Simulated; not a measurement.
# RbRe3: from a guess to a relaxed structure

Aim: relax a trial structure of RbRe3 and see where it ends.

Program: an electronic-structure code. Level of theory: DFT PBE, scalar-relativistic, plane waves, PAW. These are calculated values, not measurements.

## 1. The system as given

Symmetry: Im-3m, No. 229, cubic system. Conventional cell: a = 5.893 Å, b = 5.893 Å, c = 5.893 Å, α = 90.00°, β = 90.00°, γ = 90.00°. Around Rb (site symmetry m-3m) lie 6 Re at 2.95 Å. Re (site symmetry 4/mmm) has 2 Rb at 2.95 Å and 4 Re at 2.95 Å as nearest neighbours.

As a file:

```xyz
4
Lattice="-2.9464 2.9464 2.9464 2.9464 -2.9464 2.9464 2.9464 2.9464 -2.9464" Properties=species:S:1:pos:R:3 pbc="T T T"
Rb    0.0000    0.0000    0.0000
Re    2.9464    0.0000    0.0000
Re    0.0000    2.9464    0.0000
Re    0.0000    0.0000    2.9464
```

The cell is invented: random cell by space group and Wyckoff sites (Im-3m, No. 229). The dimensions are guesses.

## 2. A first look at the guess

Input file input.yaml:

```yaml
crystal:
  lattice:
    - [-2.94642207, 2.94642207, 2.94642207]
    - [2.94642207, -2.94642207, 2.94642207]
    - [2.94642207, 2.94642207, -2.94642207]
  atoms:
    - { symbol: Rb, position: [0.0, 0.0, 0.0] }
    - { symbol: Re, position: [0.0, 0.5, 0.5] }
    - { symbol: Re, position: [0.5, 0.0, 0.5] }
    - { symbol: Re, position: [0.5, 0.5, 0.0] }
basis:
  ecutwfc: 420
kpoints:
  mp_grid: { grid: [4, 4, 4] }
hamiltonian:
  xc: pbe
scf:
  occupations: { method: gaussian, width: 0.1 }
  lower_state_search: "off"
output:
  forces: true
  stress: true
  eigenvalues: true
```

Launch:

```
> dft run input.yaml --threads 1 --pin off --max-ram 2048MiB --backend cpu --events-out ev --progress --plain --runs-dir out
```

Output, cut to the lines that bear on the results:

```text
Warning: RAYON_NUM_THREADS=1 ignored (pool sized by the plan → 1); use --threads N
[...]
Pseudopotentials: kind: paw
Pseudopotential: Rb, paw, valence charge 9, recommended cutoff 420 eV (normal), Rb.paw
Pseudopotential: Re, paw, valence charge 15, recommended cutoff 420 eV (normal), Re.paw
Functional definition: PBE
[...]
Crystal: 4 atoms, lattice volume = 102.316 Å³
Basis set: ecut = 420 eV, 1985 PW (Γ), exchange–correlation on 72×72×72 points (8 copies of the dense FFT grid, shifted against one another)
Bands: 33, of which v1, the nominal top of the filled ones, is band 27 counted from 1 (26 counted from 0)
Symmetry: 48 space group operations
Space group: Im-3m (ITA 229), of the structure as read, at distance tolerance 4.7e-5 Å
k-points: 8 of 64
[...]
SCF iter   1: F=—  HF=-35858.229628 eV  |F-HF|=—  |Δ(HF+E_count)|=         —  Δρ=1.44e-2  dr2=2.12e-1  ethr=1.77e-3  ⟨swp⟩=5.0  Hψ=969  notcnv=0
[...]
SCF iter   7: F=-35858.177812 eV  HF=-35858.177812 eV  |F-HF|=8.63e-9  |Δ(HF+E_count)|=   1.37e-7  Δρ=3.89e-6  dr2=1.21e-8  ethr=1.85e-10  ⟨swp⟩=6.5  Hψ=1224  notcnv=0
[...]
SCF converged after 7 iterations
Free energy (F): -35858.177812 eV
[...]
E sigma→0 (E₀):  -35858.141028 eV
Entropy (-TS):   -0.073567 eV (-18.392 meV/atom)
Fermi energy:    11.215245 eV
[...]
--- Forces (eV/Å), atoms counted from 1 ---
  atom   1  Rb    -0.00000000     0.00000000     0.00000000
  atom   2  Re     0.00000000    -0.00000000     0.00000000
  atom   3  Re     0.00000000     0.00000000     0.00000000
  atom   4  Re     0.00000000    -0.00000000    -0.00000000
[...]
--- Stress (GPa, compression-positive) ---
      -18.212263      -0.000000      -0.000000
        0.000000     -18.212263       0.000000
        0.000000       0.000000     -18.212263
  P = ⅓ Tr σ = -18.2123 GPa (-182.123 kbar)
--- Band table (eV; the first three rows and the last of 8) ---
[...]
```

Run time: 0.87 s. Hardware: 1 thread of Intel Xeon 6975P-C (Granite Rapids), shared host; peak memory 0.4 GiB.

The probe gives pressure -18.2 GPa, largest force 0.00 eV/Å, gap on this mesh none (metal). A cheap, loose relaxation comes first.

## 3. A loose first relaxation

Edit input.yaml of step 2 so:

```diff
@@ -23 +23,6 @@
   eigenvalues: true
+relax:
+  adjacent_minimum: "off"
+  f_tol: 0.04
+  max_steps: 70
+  cell: { stress_tol: 0.4 }
```

Launch:

```
> dft run input.yaml --threads 1 --pin off --max-ram 2048MiB --backend cpu --events-out ev --progress --plain --runs-dir out
```

Output:

```text
Warning: RAYON_NUM_THREADS=1 ignored (pool sized by the plan → 1); use --threads N
Engine: dft, x86_64-unknown-linux-gnu
Pseudopotentials: kind: paw
Pseudopotential: Rb, paw, valence charge 9, recommended cutoff 420 eV (normal), Rb.paw
Pseudopotential: Re, paw, valence charge 15, recommended cutoff 420 eV (normal), Re.paw
Functional definition: PBE
  parameter kappa = 0.804
  parameter beta = 0.06672455060314922
  exchange = pbe_x(kappa = kappa, mu = beta*pi^2/3)
  correlation = pbe_c(beta = beta)
Crystal: 4 atoms, lattice volume = 102.316 Å³
Basis set: ecut = 420 eV, 1985 PW (Γ), exchange–correlation on 72×72×72 points (8 copies of the dense FFT grid, shifted against one another)
Bands: 33, of which v1, the nominal top of the filled ones, is band 27 counted from 1 (26 counted from 0)
Symmetry: 48 space group operations
Space group: Im-3m (ITA 229), of the structure as read, at distance tolerance 4.7e-5 Å
k-points: 8 of 64
Non-local potential: Rb, projectors of the file, l = 0: 3, l = 1: 2, l = 2: 2
Non-local potential: Re, projectors of the file, l = 0: 3, l = 1: 2, l = 2: 2, l = 3: 1
PAW form: soft (Blöchl's): semilocal exchange-correlation on the pseudo side does not see the compensation charge
PAW one-centre angular grid: Rb, 110 points (default); XC on 64 Gauss nodes
PAW one-centre angular grid: Re, 590 points (default); XC on 64 Gauss nodes
Initial density: superposition of atomic densities (neutral atoms: chi_scale 0, normalization atom), corrected by the library's trained network
Initial wavefunctions: pseudopotential atomic-orbital guess
Functional: x = pbe(κ = 0.804, μ = 0.2195149727645171), c = pbe(β = 0.06672455060314922)
SCF iter   1: F=—  HF=-35858.229627 eV  |F-HF|=—  |Δ(HF+E_count)|=         —  Δρ=1.44e-2  dr2=2.12e-1  ethr=1.77e-3  ⟨swp⟩=5.0  Hψ=969  notcnv=0
preconditioner: auto → Kerker (q_TF=auto, 2.453 Å⁻¹)  [metal: Δε(μ)=0.053 eV  Ē_g=4.425 eV  σ=0.100 eV  W_gap=0.28  n_scr=18 (ndim 8)  ℏωp=19.4 eV  f_vac=0.000  D(μ)=12.95/eV (n_scr^D=200)]
SCF iter   2: F=—  HF=-35858.193997 eV  |F-HF|=—  |Δ(HF+E_count)|=   3.56e-2  Δρ=7.54e-3  dr2=7.35e-2  ethr=3.92e-4  ⟨swp⟩=1.1  Hψ=329  notcnv=0
SCF iter   3: F=—  HF=-35858.177960 eV  |F-HF|=—  |Δ(HF+E_count)|=   1.60e-2  Δρ=2.09e-3  dr2=2.70e-3  ethr=1.36e-4  ⟨swp⟩=2.0  Hψ=330  notcnv=0
SCF iter   4: F=—  HF=-35858.177992 eV  |F-HF|=—  |Δ(HF+E_count)|=   3.22e-5  Δρ=8.73e-4  dr2=1.04e-3  ethr=5.00e-6  ⟨swp⟩=2.1  Hψ=417  notcnv=0
SCF iter   5: F=—  HF=-35858.177795 eV  |F-HF|=—  |Δ(HF+E_count)|=   1.97e-4  Δρ=1.44e-4  dr2=1.66e-5  ethr=1.92e-6  ⟨swp⟩=2.0  Hψ=330  notcnv=0
SCF iter   6: F=—  HF=-35858.177811 eV  |F-HF|=—  |Δ(HF+E_count)|=   1.63e-5  Δρ=4.02e-5  dr2=1.32e-6  ethr=3.08e-8  ⟨swp⟩=2.0  Hψ=372  notcnv=0
SCF iter   7: F=-35858.177812 eV  HF=-35858.177812 eV  |F-HF|=8.64e-9  |Δ(HF+E_count)|=   1.36e-7  Δρ=3.89e-6  dr2=1.21e-8  ethr=1.85e-10  ⟨swp⟩=6.5  Hψ=1216  notcnv=0
SCF 1 converged in 7 iterations: F = -35858.177812 eV  dr2 = 1.21e-8
relax step   1: F+E_penalty+E_count = -35858.17781154 eV  Δ(F+E_penalty+E_count) = +0.000e0 eV  max|allowed force component| = 1.083e-28 eV/Å  Δτ_max = 0.0000 Å  P = -18.212 GPa  Ω = 102.316 Å³  (7 SCF iters, dr2 threshold 1.00e-7 eV, accepted)
Crystal: 4 atoms, lattice volume = 88.070 Å³
Basis set: ecut = 420 eV, 1721 PW (Γ), exchange–correlation on 72×72×72 points (8 copies of the dense FFT grid, shifted against one another)
Initial density: handed on by an earlier stage of this run
Initial wavefunctions: those handed on with the density
iter 1 solved again at ethr=1.60e-4 eV; its pass at ethr=3.10e-3 eV (dr2=8.66e-2 eV) is discarded
SCF iter   1: F=—  HF=-35859.598338 eV  |F-HF|=—  |Δ(HF+E_count)|=         —  Δρ=9.75e-3  dr2=8.60e-2  ethr=1.60e-4  ⟨swp⟩=1.0  Hψ=1409  notcnv=0
preconditioner: auto → Kerker (q_TF=auto, 2.515 Å⁻¹)  [metal: Δε(μ)=0.008 eV  Ē_g=4.836 eV  σ=0.100 eV  W_gap=0.04  n_scr=18 (ndim 8)  ℏωp=20.9 eV  f_vac=0.000  D(μ)=13.97/eV (n_scr^D=224)]
SCF iter   2: F=—  HF=-35859.582188 eV  |F-HF|=—  |Δ(HF+E_count)|=   1.62e-2  Δρ=4.29e-3  dr2=2.24e-2  ethr=1.59e-4  ⟨swp⟩=1.1  Hψ=265  notcnv=0
SCF iter   3: F=—  HF=-35859.576212 eV  |F-HF|=—  |Δ(HF+E_count)|=   5.98e-3  Δρ=1.16e-3  dr2=1.22e-3  ethr=4.14e-5  ⟨swp⟩=2.9  Hψ=404  notcnv=0
SCF iter   4: F=—  HF=-35859.576042 eV  |F-HF|=—  |Δ(HF+E_count)|=   1.69e-4  Δρ=3.42e-4  dr2=4.86e-5  ethr=2.25e-6  ⟨swp⟩=2.0  Hψ=378  notcnv=0
SCF iter   5: F=—  HF=-35859.576045 eV  |F-HF|=—  |Δ(HF+E_count)|=   2.86e-6  Δρ=4.09e-5  dr2=1.54e-6  ethr=9.01e-8  ⟨swp⟩=2.0  Hψ=308  notcnv=0
SCF iter   6: F=-35859.576046 eV  HF=-35859.576046 eV  |F-HF|=5.36e-8  |Δ(HF+E_count)|=   6.38e-7  Δρ=1.24e-5  dr2=8.85e-8  ethr=7.41e-10  ⟨swp⟩=7.0  Hψ=1113  notcnv=0
SCF 2 converged in 6 iterations: F = -35859.576046 eV  dr2 = 8.85e-8
relax step   2: F+E_penalty+E_count = -35859.57604605 eV  Δ(F+E_penalty+E_count) = -1.398e0 eV  max|allowed force component| = 2.488e-29 eV/Å  Δτ_max = 0.0000 Å  P = -11.788 GPa  Ω = 88.070 Å³  energy of the carried Pulay correction = +5.341e-3 eV  (6 SCF iters, dr2 threshold 4.00e-7 eV, accepted)
Crystal: 4 atoms, lattice volume = 75.212 Å³
Basis set: ecut = 420 eV, 1481 PW (Γ), exchange–correlation on 72×72×72 points (8 copies of the dense FFT grid, shifted against one another)
iter 1 solved again at ethr=4.00e-4 eV; its pass at ethr=3.10e-3 eV (dr2=2.16e-1 eV) is discarded
SCF iter   1: F=—  HF=-35859.998866 eV  |F-HF|=—  |Δ(HF+E_count)|=         —  Δρ=1.44e-2  dr2=2.15e-1  ethr=4.00e-4  ⟨swp⟩=1.0  Hψ=1437  notcnv=0
preconditioner: auto → Kerker (q_TF=auto, 2.582 Å⁻¹)  [metal: Δε(μ)=0.035 eV  Ē_g=5.552 eV  σ=0.100 eV  W_gap=0.19  n_scr=18 (ndim 8)  ℏωp=22.7 eV  f_vac=0.000  D(μ)=12.80/eV (n_scr^D=224)]
SCF iter   2: F=—  HF=-35859.963369 eV  |F-HF|=—  |Δ(HF+E_count)|=   3.55e-2  Δρ=5.86e-3  dr2=5.08e-2  ethr=3.98e-4  ⟨swp⟩=1.0  Hψ=264  notcnv=0
SCF iter   3: F=—  HF=-35859.950497 eV  |F-HF|=—  |Δ(HF+E_count)|=   1.29e-2  Δρ=1.97e-3  dr2=2.52e-3  ethr=9.40e-5  ⟨swp⟩=2.1  Hψ=366  notcnv=0
SCF iter   4: F=—  HF=-35859.950092 eV  |F-HF|=—  |Δ(HF+E_count)|=   4.05e-4  Δρ=4.44e-4  dr2=9.11e-5  ethr=4.67e-6  ⟨swp⟩=2.0  Hψ=371  notcnv=0
SCF iter   5: F=—  HF=-35859.950086 eV  |F-HF|=—  |Δ(HF+E_count)|=   5.94e-6  Δρ=5.58e-5  dr2=2.86e-6  ethr=1.69e-7  ⟨swp⟩=2.0  Hψ=370  notcnv=0
SCF iter   6: F=-35859.950087 eV  HF=-35859.950086 eV  |F-HF|=1.27e-8  |Δ(HF+E_count)|=   6.47e-7  Δρ=1.30e-5  dr2=9.60e-8  ethr=7.41e-10  ⟨swp⟩=7.0  Hψ=1212  notcnv=0
SCF 3 converged in 6 iterations: F = -35859.950087 eV  dr2 = 9.60e-8
relax step   3: F+E_penalty+E_count = -35859.95008650 eV  Δ(F+E_penalty+E_count) = -3.740e-1 eV  max|allowed force component| = 2.065e-29 eV/Å  Δτ_max = 0.0000 Å  P = +5.247 GPa  Ω = 75.212 Å³  energy of the carried Pulay correction = +1.090e-2 eV  (6 SCF iters, dr2 threshold 4.00e-7 eV, accepted)
Crystal: 4 atoms, lattice volume = 78.753 Å³
Basis set: ecut = 420 eV, 1505 PW (Γ), exchange–correlation on 72×72×72 points (8 copies of the dense FFT grid, shifted against one another)
iter 1 solved again at ethr=4.61e-5 eV; its pass at ethr=3.10e-3 eV (dr2=2.49e-2 eV) is discarded
SCF iter   1: F=—  HF=-35859.997183 eV  |F-HF|=—  |Δ(HF+E_count)|=         —  Δρ=4.71e-3  dr2=2.49e-2  ethr=4.61e-5  ⟨swp⟩=1.0  Hψ=1264  notcnv=0
preconditioner: auto → Kerker (q_TF=auto, 2.562 Å⁻¹)  [metal: Δε(μ)=0.074 eV  Ē_g=5.414 eV  σ=0.100 eV  W_gap=0.40  n_scr=18 (ndim 8)  ℏωp=22.1 eV  f_vac=0.000  D(μ)=11.60/eV (n_scr^D=176)]
SCF iter   2: F=—  HF=-35859.993003 eV  |F-HF|=—  |Δ(HF+E_count)|=   4.18e-3  Δρ=2.06e-3  dr2=6.89e-3  ethr=4.60e-5  ⟨swp⟩=1.0  Hψ=264  notcnv=0
SCF iter   3: F=—  HF=-35859.991232 eV  |F-HF|=—  |Δ(HF+E_count)|=   1.77e-3  Δρ=7.00e-4  dr2=2.46e-4  ethr=1.28e-5  ⟨swp⟩=2.0  Hψ=361  notcnv=0
SCF iter   4: F=—  HF=-35859.991199 eV  |F-HF|=—  |Δ(HF+E_count)|=   3.32e-5  Δρ=9.01e-5  dr2=4.91e-6  ethr=4.56e-7  ⟨swp⟩=2.0  Hψ=364  notcnv=0
iter 5 did not close the SCF: its close was put off for the readings that it lacked (scf_convergence_deferred on its scf_iter line)
SCF iter   5: F=-35859.991200 eV  HF=-35859.991200 eV  |F-HF|=4.43e-9  |Δ(HF+E_count)|=   7.27e-7  Δρ=2.72e-5  dr2=2.94e-7  ethr=9.09e-9  ⟨swp⟩=2.0  Hψ=380  notcnv=0
SCF iter   6: F=-35859.991200 eV  HF=-35859.991200 eV  |F-HF|=8.15e-10  |Δ(HF+E_count)|=   4.95e-8  Δρ=4.62e-6  dr2=1.12e-8  ethr=5.44e-10  ⟨swp⟩=3.0  Hψ=1118  notcnv=0
SCF 4 converged in 6 iterations: F = -35859.991200 eV  dr2 = 1.12e-8
relax step   4: F+E_penalty+E_count = -35859.99119958 eV  Δ(F+E_penalty+E_count) = -4.111e-2 eV  max|allowed force component| = 2.067e-29 eV/Å  Δτ_max = 0.0000 Å  P = -1.118 GPa  Ω = 78.753 Å³  energy of the carried Pulay correction = +9.291e-3 eV  (6 SCF iters, dr2 threshold 4.00e-7 eV, accepted)
Crystal: 4 atoms, lattice volume = 78.072 Å³
iter 1 solved again at ethr=1.51e-6 eV; its pass at ethr=3.10e-3 eV (dr2=8.14e-4 eV) is discarded
SCF iter   1: F=—  HF=-35859.994127 eV  |F-HF|=—  |Δ(HF+E_count)|=         —  Δρ=8.71e-4  dr2=8.23e-4  ethr=1.51e-6  ⟨swp⟩=2.0  Hψ=1212  notcnv=0
preconditioner: auto → Kerker (q_TF=auto, 2.566 Å⁻¹)  [metal: Δε(μ)=0.081 eV  Ē_g=5.424 eV  σ=0.100 eV  W_gap=0.43  n_scr=18 (ndim 8)  ℏωp=22.2 eV  f_vac=0.000  D(μ)=12.08/eV (n_scr^D=200)]
SCF iter   2: F=—  HF=-35859.993993 eV  |F-HF|=—  |Δ(HF+E_count)|=   1.35e-4  Δρ=3.53e-4  dr2=2.01e-4  ethr=1.51e-6  ⟨swp⟩=1.0  Hψ=264  notcnv=0
SCF iter   3: F=—  HF=-35859.993931 eV  |F-HF|=—  |Δ(HF+E_count)|=   6.13e-5  Δρ=1.23e-4  dr2=1.09e-5  ethr=3.71e-7  ⟨swp⟩=2.0  Hψ=336  notcnv=0
iter 4 did not close the SCF: its close was put off for the readings that it lacked (scf_convergence_deferred on its scf_iter line)
SCF iter   4: F=-35859.993929 eV  HF=-35859.993929 eV  |F-HF|=1.76e-7  |Δ(HF+E_count)|=   2.19e-6  Δρ=2.63e-5  dr2=3.96e-7  ethr=2.02e-8  ⟨swp⟩=2.0  Hψ=367  notcnv=0
iter 5 did not close the SCF: its close was put off for the readings that it lacked (scf_convergence_deferred on its scf_iter line)
SCF iter   5: F=-35859.993929 eV  HF=-35859.993929 eV  |F-HF|=9.99e-9  |Δ(HF+E_count)|=   4.13e-8  Δρ=3.75e-6  dr2=1.92e-8  ethr=7.33e-10  ⟨swp⟩=2.0  Hψ=382  notcnv=0
SCF iter   6: F=-35859.993929 eV  HF=-35859.993929 eV  |F-HF|=2.62e-10  |Δ(HF+E_count)|=   1.19e-9  Δρ=9.39e-7  dr2=8.01e-10  ethr=3.55e-11  ⟨swp⟩=1.8  Hψ=719  notcnv=0
SCF 5 converged in 6 iterations: F = -35859.993929 eV  dr2 = 8.01e-10
relax step   5: F+E_penalty+E_count = -35859.99392907 eV  Δ(F+E_penalty+E_count) = -2.729e-3 eV  max|allowed force component| = 1.775e-29 eV/Å  Δτ_max = 0.0000 Å  P = -0.014 GPa  Ω = 78.072 Å³  energy of the carried Pulay correction = +9.596e-3 eV  (6 SCF iters, dr2 threshold 4.00e-7 eV, accepted)
Basis set: ecut = 420 eV, 1505 PW (Γ), exchange–correlation on 64×64×64 points (8 copies of the dense FFT grid, shifted against one another)
Initial wavefunctions: pseudopotential atomic-orbital guess (no wavefunctions were taken with the density)
iter 1 solved again at ethr=1.04e-6 eV; its pass at ethr=3.10e-3 eV (dr2=5.59e-4 eV) is discarded
SCF iter   1: F=—  HF=-35859.986389 eV  |F-HF|=—  |Δ(HF+E_count)|=         —  Δρ=6.85e-4  dr2=4.56e-5  ethr=1.04e-6  ⟨swp⟩=3.0  Hψ=1665  notcnv=0
preconditioner: auto → Kerker (q_TF=auto, 2.566 Å⁻¹)  [metal: Δε(μ)=0.082 eV  Ē_g=5.429 eV  σ=0.100 eV  W_gap=0.44  n_scr=18 (ndim 8)  ℏωp=22.2 eV  f_vac=0.000  D(μ)=11.98/eV (n_scr^D=200)]
SCF iter   2: F=—  HF=-35859.986418 eV  |F-HF|=—  |Δ(HF+E_count)|=   2.84e-5  Δρ=3.52e-4  dr2=1.15e-5  ethr=8.45e-8  ⟨swp⟩=2.0  Hψ=447  notcnv=0
SCF iter   3: F=—  HF=-35859.986434 eV  |F-HF|=—  |Δ(HF+E_count)|=   1.64e-5  Δρ=1.67e-5  dr2=6.69e-8  ethr=2.14e-8  ⟨swp⟩=2.1  Hψ=429  notcnv=0
SCF iter   4: F=—  HF=-35859.986429 eV  |F-HF|=—  |Δ(HF+E_count)|=   5.28e-6  Δρ=2.14e-6  dr2=4.63e-9  ethr=1.24e-10  ⟨swp⟩=2.1  Hψ=355  notcnv=0
iter 5 did not close the SCF: its close was put off for the readings that it lacked (scf_convergence_deferred on its scf_iter line)
SCF iter   5: F=-35859.986429 eV  HF=-35859.986429 eV  |F-HF|=0.00e0  |Δ(HF+E_count)|=   1.10e-9  Δρ=5.37e-7  dr2=1.15e-10  ethr=8.58e-12  ⟨swp⟩=2.0  Hψ=336  notcnv=0
SCF iter   6: F=-35859.986429 eV  HF=-35859.986429 eV  |F-HF|=0.00e0  |Δ(HF+E_count)|=  2.91e-11  Δρ=1.28e-7  dr2=8.85e-12  ethr=1.00e-12  ⟨swp⟩=2.1  Hψ=748  notcnv=0
SCF 6 converged in 6 iterations: F = -35859.986429 eV  dr2 = 8.85e-12
relax step   6: F+E_penalty+E_count = -35859.98642891 eV  Δ(F+E_penalty+E_count) = +7.500e-3 eV  max|allowed force component| = 1.993e-29 eV/Å  Δτ_max = 0.0000 Å  P = -0.058 GPa  Ω = 78.072 Å³  stress off target by 5.76e-2 GPa  SCF on the basis re-selected at this cell (its energy is not comparable with the rows above)  (6 SCF iters)
basis re-selected at this cell: Δ(F+E_penalty+E_count) = +7.500e-3 eV, ΔP = -0.044 GPa vs the last step (what re-selecting the basis moved, of the pressure what is left beyond the Pulay correction that the steps carried, after the strain that the cell walked since its last selection, with what the two solves' SCF thresholds leave and, on support functions, any second-order correction that the steps lacked; it is no measure of the basis error at this ecutwfc). The dense FFT grid was sized anew with the basis: this SCF ran on 32×32×32 points, the steps before it on 36×36×36, so part of this shift can come from that change (see relax.cell in the input reference). This SCF's stress stands 5.76e-2 GPa from its target on what of the cell is left free (relax.cell.stress_tol is 4.00e-1 GPa) and its largest allowed force component is 1.99e-29 eV/Å (relax.f_tol is 4.00e-2 eV/Å): within both
SCF converged after 6 iterations
Free energy (F): -35859.986429 eV
Harris-Foulkes:  -35859.986429 eV  (|F-HF|=0.00e0)
Internal energy: -35859.926533 eV  (E = F + TS)
E sigma→0 (E₀):  -35859.956481 eV
Entropy (-TS):   -0.059896 eV (-14.974 meV/atom)
Fermi energy:    16.091069 eV
--- Per-component energies (eV) ---
  E_band       = -524.810761
  E_kinetic    = 1806.130123
  E_local      = -3701.989308  (includes V_loc(G=0)·N_el)
  E_nonlocal   = 332.049932
  E_hartree    = 1273.925324
  E_xc         = -1334.400480
  E_vxc        = -1039.286250  (∫ρ·V_xc dr)
  E_paw        = -28597.676896  (= ΣΔE_a)
  E_vpaw       = -469.565615  (= ΣTr[D̂ρ^β])
  E_aug_tail   = -0.000255  (compensation charges beyond the density's cutoff)
  E_ewald      = -5637.964973
  E_smearing   = -0.059896  (= −TS)
  E_closure    = 0.000000  (closes the sum)
  Σ components = -35859.986429   (vs F -35859.986429, Δ=0.00e0)
--- Forces (eV/Å), atoms counted from 1 ---
  atom   1  Rb     0.00000000     0.00000000    -0.00000000
  atom   2  Re     0.00000000    -0.00000000    -0.00000000
  atom   3  Re     0.00000000    -0.00000000     0.00000000
  atom   4  Re     0.00000000    -0.00000000     0.00000000
  max |Σ_I F_I| component: 7.97e-29 eV/Å
--- Stress (GPa, compression-positive) ---
       -0.057562      -0.000000       0.000000
        0.000000      -0.057562       0.000000
        0.000000       0.000000      -0.057562
  P = ⅓ Tr σ = -0.0576 GPa (-0.576 kbar)
--- Band table (eV; the first three rows and the last of 8) ---
  k-point 0: bands = ["-63.6258", "-63.5495", "-63.5495", "-25.8284", "-25.8284", "-25.8284", "-25.5268", "-25.5268", "-25.5268", "-25.0644", "-25.0644", "-25.0644", "-10.6809", "5.0180", "5.0180", "5.0180", "9.4513", "11.7652", "11.7652", "11.7652", "12.3329", "12.3329", "15.1844", "15.1844", "15.2538", "16.9060", "16.9060", "16.9060", "18.3253", "18.3253", "18.3253", "20.4793", "20.4793"]
  k-point 1: bands = ["-63.6160", "-63.5593", "-63.5497", "-25.8294", "-25.7243", "-25.7202", "-25.5355", "-25.5249", "-25.5210", "-25.1821", "-25.1776", "-25.0664", "-10.6332", "4.5564", "4.7405", "4.9262", "10.4491", "12.3455", "12.4218", "12.5077", "12.7288", "13.0199", "15.0243", "15.9876", "15.9959", "16.1377", "16.3140", "16.3845", "17.0390", "17.9193", "17.9877", "18.1484", "18.3352"]
  k-point 2: bands = ["-63.6002", "-63.5751", "-63.5499", "-25.8303", "-25.5581", "-25.5303", "-25.5230", "-25.4588", "-25.4575", "-25.4471", "-25.4300", "-25.0684", "-10.5852", "4.1916", "4.4874", "4.8406", "11.6283", "13.0789", "13.4541", "13.7986", "13.9926", "14.0946", "14.5096", "14.9908", "15.0659", "15.2064", "15.3182", "16.0121", "16.3994", "17.7023", "17.7651", "17.9705", "18.0193"]
  k-point 7: bands = ["-63.5998", "-63.5998", "-63.5252", "-25.8463", "-25.8463", "-25.8463", "-25.5086", "-25.5086", "-25.5086", "-25.0675", "-25.0675", "-25.0675", "-10.6568", "4.8356", "4.8356", "4.8356", "11.4213", "11.4213", "12.7249", "13.0824", "13.0824", "13.0824", "14.8773", "14.8773", "15.1806", "16.3269", "16.3269", "16.3269", "17.6397", "17.6397", "17.6397", "18.1691", "18.1691"]
--- Relaxed structure (5 steps of the walk, 5 accepted, 1 SCFs on fresh bases) ---
  F+E_penalty+E_count = -35859.98642891 eV   max|allowed force component| = 1.993e-29 eV/Å   (the final SCF, on the basis selected at the relaxed cell)
  cell:  # Å, volume = 78.0716 Å³
    - [-2.6924291180430098, 2.6924291180430098, 2.6924291180430098]
    - [2.6924291180430098, -2.6924291180430098, 2.6924291180430098]
    - [2.6924291180430098, 2.6924291180430098, -2.6924291180430098]
  atoms:
    - { symbol: Rb, position: [4.064888382288221e-34, -1.2800653532158138e-33, -1.001583050308625e-33] }
    - { symbol: Re, position: [-1.8614240056515538e-34, 0.5, 0.5] }
    - { symbol: Re, position: [0.5, 1.1552091094766616e-33, 0.5] }
    - { symbol: Re, position: [0.5, 0.5, 9.118708174868218e-35] }
```

It took 4.8 s on 1 thread of Intel Xeon 6975P-C (Granite Rapids), shared host; peak memory 0.43 GiB.

Step by step:

```csv
step,energy from step 1 (eV/cell),largest force component (eV/Å),pressure (GPa),volume (Å³)
1,0.0000,0.0000,-18.21,102.32
2,-1.3982,0.0000,-11.79,88.07
3,-1.7723,0.0000,5.25,75.21
4,-1.8134,0.0000,-1.12,78.75
5,-1.8161,0.0000,-0.01,78.07
6,-1.8086,0.0000,-0.06,78.07
```

Step 1 is the start. Step 6 repeats the geometry before it on a plane-wave basis chosen anew for that cell, so its energy need not be comparable with the rows above.

Lengths and angles in the start's conventional setting:

|  | before | after | change |
| --- | --- | --- | --- |
| a (Å) | 5.893 | 5.385 | -8.6 % |
| b (Å) | 5.893 | 5.385 | -8.6 % |
| c (Å) | 5.893 | 5.385 | -8.6 % |
| volume (Å³/atom) | 25.58 | 19.52 | -23.7 % |
| shortest distance (Å) | 2.946 | 2.692 | -8.6 % |
| space group (0.01 Å) | Im-3m | Im-3m | same |

Forces and stress were held to the start's 48 operations: a distortion of lower symmetry was not tested.

[end of part 1 of 2]
